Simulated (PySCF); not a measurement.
**C₅H₅O₂P: runs on many settings**

Which settings matter for C₅H₅O₂P (`Cc1coc(C=O)p1`)?

Computed with PySCF 2.14.0, with density-fitted response routines of our own, on a single molecule in the gas phase. Atoms count from 0, in the outputs and in this text.

**1. Starting geometry**

13 atoms, charge 0, multiplicity 1; geometry from: GFN2-xTB.

Bonds of the start (Å): C0–C1 1.49, C1–C2 1.36, C2–O3 1.33, O3–C4 1.35, C4–C5 1.44, C5–O6 1.21, C4–P7 1.74, P7–C1 1.78, C0–H8 1.09, C0–H9 1.09, C0–H10 1.09, C2–H11 1.08, C5–H12 1.11.

**2. Ultraviolet spectrum: PW91/Sadlej pVTZ**

Job settings and geometry (Å):

```
{"job": {"kind": "uv", "xc": "PW91", "basis": "Sadlej pVTZ", "nstates": 25, "ntriplets": 2, "tda": true, "scf": {"conv": 0.1, "max_cycle": 72}}, "charge": 0, "multiplicity": 1}
C     -2.393150     0.121816    -0.310792
C     -0.917192     0.036395    -0.111163
C     -0.299043    -0.857356     0.710480
O      1.026122    -0.793961     0.769568
C      1.496855     0.186189    -0.033467
C      2.916869     0.410241    -0.104507
O      3.427579     1.261074    -0.795768
P      0.287000     1.076454    -0.902770
H     -2.903068    -0.628213     0.289407
H     -2.759769     1.106841    -0.026514
H     -2.645843    -0.036141    -1.358011
H     -0.756872    -1.615528     1.323072
H      3.516124    -0.267326     0.532736
```

Level: TDA PW91/Sadlej pVTZ, vertical, gas phase, core orbitals frozen in the response.

The run is started by

```console
$ OMP_NUM_THREADS=1 python probes_run.py task.json out
```

One launch serves the whole session: the jobs run in the order shown.

The program printed:

```text
final grid: 117248 points
cycle   1  E = -685.0647633505  dE =  1.382e+00  |g| = 9.612e-01  |ddm| = 3.714e+01
cycle   2  E = -682.1017553037  dE =  2.963e+00  |g| = 2.943e+00  |ddm| = 1.048e+01
cycle   3  E = -685.0458041647  dE = -2.944e+00  |g| = 8.868e-01  |ddm| = 6.943e+00
cycle   4  E = -685.2539377294  dE = -2.081e-01  |g| = 2.200e-01  |ddm| = 2.956e+00
cycle   5  E = -685.2404434070  dE =  1.349e-02  |g| = 3.053e-01  |ddm| = 2.339e+00
converged SCF energy = -685.2404434070

Static polarisability (au): isotropic 96.581, principal 57.584 93.946 138.214

Singlet excitations
state   eV       nm        f      main configurations
  1   2.7966    443.3   0.00034   H->L 1.00
  2   4.1246    300.6   0.23459   H-1->L 0.65, H-2->L 0.23
  3   4.5995    269.6   0.00935   H-3->L 0.97
  4   4.6590    266.1   0.11176   H-2->L 0.63, H-1->L 0.21
  5   5.3388    232.2   0.00003   H->L+1 0.96
  6   5.4161    228.9   0.00007   H-4->L 0.94
  7   5.4198    228.8   0.04010   H->L+2 0.91
  8   5.6113    221.0   0.00017   H-1->L+2 0.95
  9   5.6843    218.1   0.00067   H->L+3 0.92
 10   5.8393    212.3   0.03853   H->L+4 0.82
 11   5.9780    207.4   0.00025   H-1->L+4 0.98
 12   6.0852    203.7   0.01428   H->L+5 1.00
 13   6.1340    202.1   0.10356   H-1->L+1 0.51, H-1->L+3 0.21
 14   6.2851    197.3   0.00406   H-2->L+2 0.93
 15   6.3234    196.1   0.00045   H-1->L+5 0.93
 16   6.3410    195.5   0.01420   H->L+6 0.63, H-1->L+3 0.16
 17   6.4064    193.5   0.06465   H->L+6 0.34, H-1->L+3 0.30, H-2->L+1 0.09
 18   6.4365    192.6   0.00239   H-5->L 0.79, H-6->L 0.17
 19   6.5358    189.7   0.02446   H->L+7 0.91
 20   6.5712    188.7   0.00484   H-1->L+6 1.00
 21   6.6275    187.1   0.00915   H-2->L+1 0.41, H-2->L+3 0.32
 22   6.6627    186.1   0.00424   H-2->L+4 0.98
 23   6.7071    184.9   0.00015   H->L+8 1.00
 24   6.7461    183.8   0.00118   H-1->L+7 0.99
 25   6.7510    183.7   0.00024   H->L+9 0.97

Triplet excitations (Tamm-Dancoff, eV): 2.4166 2.4920
```

It took 52 s on 1 thread of Intel Xeon at 2.70GHz, shared host; peak memory 0.69 GiB.

The run ended normally, but its values are not to be used for the molecule: the SCF threshold of 0.1 Eh is far too loose.

**3. NMR shieldings: PBE0/3-21G**

The job, as its differences from that of step 2:

```diff
@@ -1,4 +1,4 @@
-{"job": {"kind": "uv", "xc": "PW91", "basis": "Sadlej pVTZ", "nstates": 25, "ntriplets": 2, "tda": true, "scf": {"conv": 0.1, "max_cycle": 72}}, "charge": 0, "multiplicity": 1}
+{"job": {"kind": "nmr", "xc": "PBE0", "basis": "3-21G", "pop": false, "scf": {"max_cycle": 81}}, "charge": 0, "multiplicity": 1}
 C     -2.393150     0.121816    -0.310792
-C     -0.917192     0.036395    -0.111163
+C     -2.245554     0.113274    -0.290829
 C     -0.299043    -0.857356     0.710480
```

Method: GIAO PBE0/3-21G NMR shielding, non-relativistic, gas phase.

The program printed:

```text
final grid: 117248 points
cycle   1  E = -614.1012754783  dE =  2.405e+01  |g| = 1.325e+00  |ddm| = 1.713e+04
cycle   2  E = -608.5453204066  dE =  5.556e+00  |g| = 3.342e+00  |ddm| = 7.779e+00
cycle   3  E = -614.4392159359  dE = -5.894e+00  |g| = 8.730e-01  |ddm| = 6.684e+00
cycle   4  E = -613.5964589323  dE =  8.428e-01  |g| = 1.167e+00  |ddm| = 4.239e+00
cycle   5  E = -614.4298747552  dE = -8.334e-01  |g| = 7.069e-01  |ddm| = 4.794e+00
cycle   6  E = -614.7290747360  dE = -2.992e-01  |g| = 1.736e-01  |ddm| = 2.288e+00
cycle   7  E = -614.7310782422  dE = -2.004e-03  |g| = 1.869e-01  |ddm| = 3.135e-01
cycle   8  E = -614.7282901781  dE =  2.788e-03  |g| = 1.829e-01  |ddm| = 2.181e-01
cycle   9  E = -614.7249056277  dE =  3.385e-03  |g| = 1.998e-01  |ddm| = 6.617e-02
cycle  10  E = -614.7451152499  dE = -2.021e-02  |g| = 4.442e-02  |ddm| = 4.452e-01
cycle  11  E = -614.7454818646  dE = -3.666e-04  |g| = 3.275e-02  |ddm| = 1.357e-01
cycle  12  E = -614.7458858103  dE = -4.039e-04  |g| = 1.276e-02  |ddm| = 1.046e-01
cycle  13  E = -614.7459453061  dE = -5.950e-05  |g| = 5.491e-03  |ddm| = 2.319e-02
cycle  14  E = -614.7459560211  dE = -1.071e-05  |g| = 2.252e-03  |ddm| = 7.988e-03
cycle  15  E = -614.7459581343  dE = -2.113e-06  |g| = 7.264e-04  |ddm| = 6.581e-03
cycle  16  E = -614.7459582141  dE = -7.980e-08  |g| = 5.707e-04  |ddm| = 2.322e-03
cycle  17  E = -614.7459583685  dE = -1.544e-07  |g| = 1.187e-04  |ddm| = 2.107e-03
cycle  18  E = -614.7459583727  dE = -4.110e-09  |g| = 7.327e-05  |ddm| = 4.689e-04
cycle  19  E = -614.7459583741  dE = -1.452e-09  |g| = 6.243e-05  |ddm| = 3.303e-04
cycle  20  E = -614.7459583754  dE = -1.287e-09  |g| = 3.427e-05  |ddm| = 1.587e-04
cycle  21  E = -614.7459583760  dE = -5.882e-10  |g| = 1.268e-05  |ddm| = 2.050e-04
converged SCF energy = -614.7459583760

GIAO shielding tensors (ppm)
atom      isotropic    diamagn.    paramagn.     s11        s22        s33       span
  0 C     1563.672     345.228    1218.444    173.973    175.115   4341.927   4167.954
  1 C     1997.672     348.745    1648.927    164.421    200.856   5627.738   5463.317
  2 C     2072.222     250.432    1821.790   -734.095    157.646   6793.116   7527.211
  3 O     -163.300     404.128    -567.427  -1133.048    146.062    497.087   1630.135
  4 C     -143.303     263.532    -406.835   -628.797     81.404    117.485    746.282
  5 C       41.739     242.231    -200.492   -110.010    108.563    126.665    236.676
  6 O     -458.748     396.333    -855.081  -2163.221    384.644    402.335   2565.556
  7 P     6240.496     958.863    5281.633  -2232.841   -195.352  21149.681  23382.522
  8 H      108.628      34.477      74.151     13.161     38.367    274.355    261.194
  9 H       93.545      33.599      59.946      7.940     36.338    236.358    228.418
 10 H       93.557      33.617      59.940      7.924     36.335    236.412    228.488
 11 H       95.842      27.430      68.413    -89.285     16.057    360.754    450.039
 12 H       28.411      25.592       2.819     21.140     21.685     42.407     21.267
```

Wall time 14 s (1 thread of Intel Xeon at 2.70GHz, shared host); peak memory 0.54 GiB.

The run ended normally, but its values are not to be used for the molecule: one atom of the first bond was moved so that the bond is 0.1 times as long.

**4. Spin-spin couplings: PBE0/MINI**

The job, as its differences from that of step 3:

```diff
@@ -1,4 +1,4 @@
-{"job": {"kind": "nmr", "xc": "PBE0", "basis": "3-21G", "pop": false, "scf": {"max_cycle": 81}}, "charge": 0, "multiplicity": 1}
+{"job": {"kind": "j", "xc": "PBE0", "basis": "MINI", "scf": {"level_shift": 0.1, "aux": "def2-universal-jkfit"}}, "charge": 0, "multiplicity": 1}
 C     -2.393150     0.121816    -0.310792
-C     -2.245554     0.113274    -0.290829
+C     -0.917192     0.036395    -0.111163
 C     -0.299043    -0.857356     0.710480
```

Method: PBE0/MINI indirect spin-spin coupling, non-relativistic, gas phase.

The program printed:

```text
final grid: 117248 points
cycle   1  E = -680.2175708512  dE =  1.777e+00  |g| = 6.661e-01  |ddm| = 6.053e+00
cycle   2  E = -680.0334193665  dE =  1.842e-01  |g| = 1.140e+00  |ddm| = 2.551e+00
cycle   3  E = -680.3677077176  dE = -3.343e-01  |g| = 2.577e-01  |ddm| = 1.279e+00
cycle   4  E = -680.3866138840  dE = -1.891e-02  |g| = 7.976e-02  |ddm| = 3.280e-01
cycle   5  E = -680.3885821143  dE = -1.968e-03  |g| = 1.257e-02  |ddm| = 1.144e-01
cycle   6  E = -680.3886339775  dE = -5.186e-05  |g| = 4.662e-03  |ddm| = 2.476e-02
cycle   7  E = -680.3886404456  dE = -6.468e-06  |g| = 1.453e-03  |ddm| = 7.259e-03
cycle   8  E = -680.3886409666  dE = -5.210e-07  |g| = 5.982e-04  |ddm| = 1.975e-03
cycle   9  E = -680.3886410665  dE = -9.988e-08  |g| = 1.674e-04  |ddm| = 8.887e-04
cycle  10  E = -680.3886410760  dE = -9.446e-09  |g| = 2.654e-05  |ddm| = 2.705e-04
cycle  11  E = -680.3886410763  dE = -2.951e-10  |g| = 8.295e-06  |ddm| = 5.343e-05
level shift removed, Fock matrix diagonalised once more
converged SCF energy = -680.3886410763

Indirect spin-spin couplings (Hz)
  i      j    bonds     total        FC       PSO       DSO        SD
  0 C    1 C    1     29.312    30.500    -1.450     0.261         -
  0 C    2 C    2      1.032     1.211    -0.183     0.004         -
  0 C    3 O    3      0.130    -0.237     0.328     0.040         -
  0 C    4 C    3      2.029     2.123    -0.031    -0.063         -
  0 C    5 C    4     -0.187    -0.131     0.003    -0.059         -
  0 C    7 P    2      7.486     8.402    -0.944    -0.017     0.045
  0 C    8 H    1     72.453    71.417     0.167     0.869         -
  0 C    9 H    1     73.134    72.094     0.170     0.870         -
  0 C   10 H    1     73.137    72.097     0.170     0.870         -
  0 C   11 H    3      1.130     1.249    -0.095    -0.024         -
  1 C    2 C    1     37.854    44.712    -7.202     0.343         -
  1 C    3 O    2      2.501     1.070     1.443    -0.013         -
  1 C    4 C    2      0.471     0.487    -0.100     0.084         -
  1 C    5 C    3      1.789     1.816     0.031    -0.058         -
  1 C    6 O    4      0.223     0.221    -0.034     0.036         -
  1 C    7 P    1    -88.131   -63.628   -28.760     0.302     3.955
  1 C    8 H    2     -4.567    -4.378    -0.220     0.031         -
  1 C    9 H    2     -5.509    -5.509    -0.068     0.068         -
  1 C   10 H    2     -5.505    -5.505    -0.069     0.068         -
  1 C   11 H    2     -1.449     0.086    -1.291    -0.243         -
  1 C   12 H    4     -0.214     0.107    -0.034    -0.287         -
  2 C    3 O    1     20.500    13.586     7.105    -0.191         -
  2 C    4 C    2      2.706     2.778    -0.101     0.029         -
  2 C    5 C    3      1.237     1.175     0.137    -0.075         -
  2 C    6 O    4     -1.205    -0.619    -0.631     0.045         -
  2 C    7 P    2     -9.850    -4.601    -0.349     0.007    -4.907
  2 C    8 H    3      2.412     2.405    -0.206     0.213         -
  2 C    9 H    3      3.633     3.905    -0.038    -0.233         -
  2 C   10 H    3      3.638     3.910    -0.038    -0.233         -
  2 C   11 H    1    103.422   101.969     0.071     1.383         -
  3 O    4 C    1     26.551    18.966     7.799    -0.214         -
  3 O    5 C    2     -7.001    -7.042     0.070    -0.029         -
  3 O    7 P    2     11.435    -2.128    17.584     0.010    -4.030
  3 O    8 H    4      0.317    -0.040     0.239     0.118         -
  3 O    9 H    4      0.226    -0.109     0.182     0.153         -
  3 O   10 H    4      0.227    -0.109     0.182     0.154         -
  3 O   11 H    2     -8.973   -10.134     1.095     0.067         -
  3 O   12 H    3      0.926     1.081    -0.018    -0.137         -
  4 C    5 C    1     33.413    35.945    -2.905     0.374         -
  4 C    6 O    2     -0.017     0.010    -0.024    -0.003         -
  4 C    7 P    1   -107.154   -77.908   -39.155     0.346     9.562
  4 C    8 H    4     -0.198     0.121    -0.061    -0.259         -
  4 C    9 H    4     -0.986    -0.759     0.001    -0.228         -
  4 C   10 H    4     -0.985    -0.757     0.001    -0.228         -
  4 C   11 H    3      3.119     3.863    -0.213    -0.531         -
  4 C   12 H    2      6.997     7.369    -0.461     0.090         -
  5 C    6 O    1     39.951    23.837    16.258    -0.144         -
  5 C    7 P    2     -2.970    -0.716     1.143     0.006    -3.404
  5 C   11 H    4      0.153     0.403     0.061    -0.310         -
  5 C   12 H    1     90.567    89.299    -0.088     1.356         -
  6 O    7 P    3    -31.625    -3.042   -12.324    -0.006   -16.252
  6 O    9 H    6      0.231     0.122     0.021     0.089         -
  6 O   10 H    6      0.231     0.121     0.021     0.088         -
  6 O   11 H    5      0.299     0.169    -0.045     0.175         -
  6 O   12 H    2      3.799    -1.478     4.998     0.279         -
  7 P    8 H    3      5.608     6.529    -0.597    -0.525     0.201
  7 P    9 H    3      0.082     1.060    -0.972     0.003    -0.008
  7 P   10 H    3      0.079     1.057    -0.972     0.003    -0.009
  7 P   11 H    3     -3.013    -0.573    -1.425    -0.722    -0.293
  7 P   12 H    3      5.355     6.309     0.159    -0.571    -0.542
  8 H    9 H    2     -9.261    -7.890     0.691    -2.062         -
  8 H   10 H    2     -9.260    -7.889     0.691    -2.062         -
  8 H   11 H    4      0.778    -0.220    -0.346     1.344         -
  8 H   12 H    6     -0.521     0.123     0.130    -0.774         -
  9 H   10 H    2    -10.418    -9.149     0.696    -1.965         -
  9 H   11 H    4     -1.681    -0.848     0.167    -0.999         -
  9 H   12 H    6     -0.758    -0.036     0.137    -0.859         -
 10 H   11 H    4     -1.680    -0.847     0.167    -1.001         -
 10 H   12 H    6     -0.759    -0.036     0.137    -0.860         -
 11 H   12 H    5     -0.911    -0.112     0.110    -0.909         -
```

Run time: 9.3 s. Hardware: 1 thread of Intel Xeon at 2.70GHz, shared host; peak memory 0.56 GiB.

This basis has no tight s functions, so the Fermi-contact terms are rough.

Couplings over one to four bonds, nine at most of each reach, with means over like pairs (isotopes 13C, 1H, 17O, 31P):

```
  pair  bonds  J (Hz)  Fermi contact (Hz)  dihedral (°)
 C4–P7      1  -107.2               -77.9             –
C2–H11      1   103.4               102.0             –
C5–H12      1    90.6                89.3             –
 C1–P7      1   -88.1               -63.6             –
 C0–H8      1    72.9                71.9             –
 C5–O6      1    40.0                23.8             –
 C1–C2      1    37.9                44.7             –
 C4–C5      1    33.4                35.9             –
 C0–C1      1    29.3                30.5             –
 O3–P7      2    11.4                -2.1             –
 C2–P7      2    -9.8                -4.6             –
 H8–H9      2    -9.6                -8.3             –
O3–H11      2    -9.0               -10.1             –
 C0–P7      2     7.5                 8.4             –
 O3–C5      2    -7.0                -7.0             –
C4–H12      2     7.0                 7.4             –
 C1–H8      2    -5.2                -5.1             –
O6–H12      2     3.8                -1.5             –
 O6–P7      3   -31.6                -3.0             0
P7–H12      3     5.4                 6.3           180
 C2–H8      3     3.2                 3.4             –
C4–H11      3     3.1                 3.9           180
P7–H11      3    -3.0                -0.6          -180
 C0–C4      3     2.0                 2.1           180
 P7–H8      3     1.9                 2.9             –
 C1–C5      3     1.8                 1.8          -180
 C2–C5      3     1.2                 1.2          -180
 C2–O6      4    -1.2                -0.6             –
```

The spin-dipole term was solved for some atoms only; pairs without it lack that part.

The response was solved for the nuclei of C, H, P alone, so couplings that need other nuclei can be missing.

Quadrupole couplings from the field gradients of the same density:

```
atom  isotope  eQq/h (MHz)     η
  O6      17O         15.8  0.31
  O3      17O        -12.0  0.15
```

(Continued in part 2 of 2.)
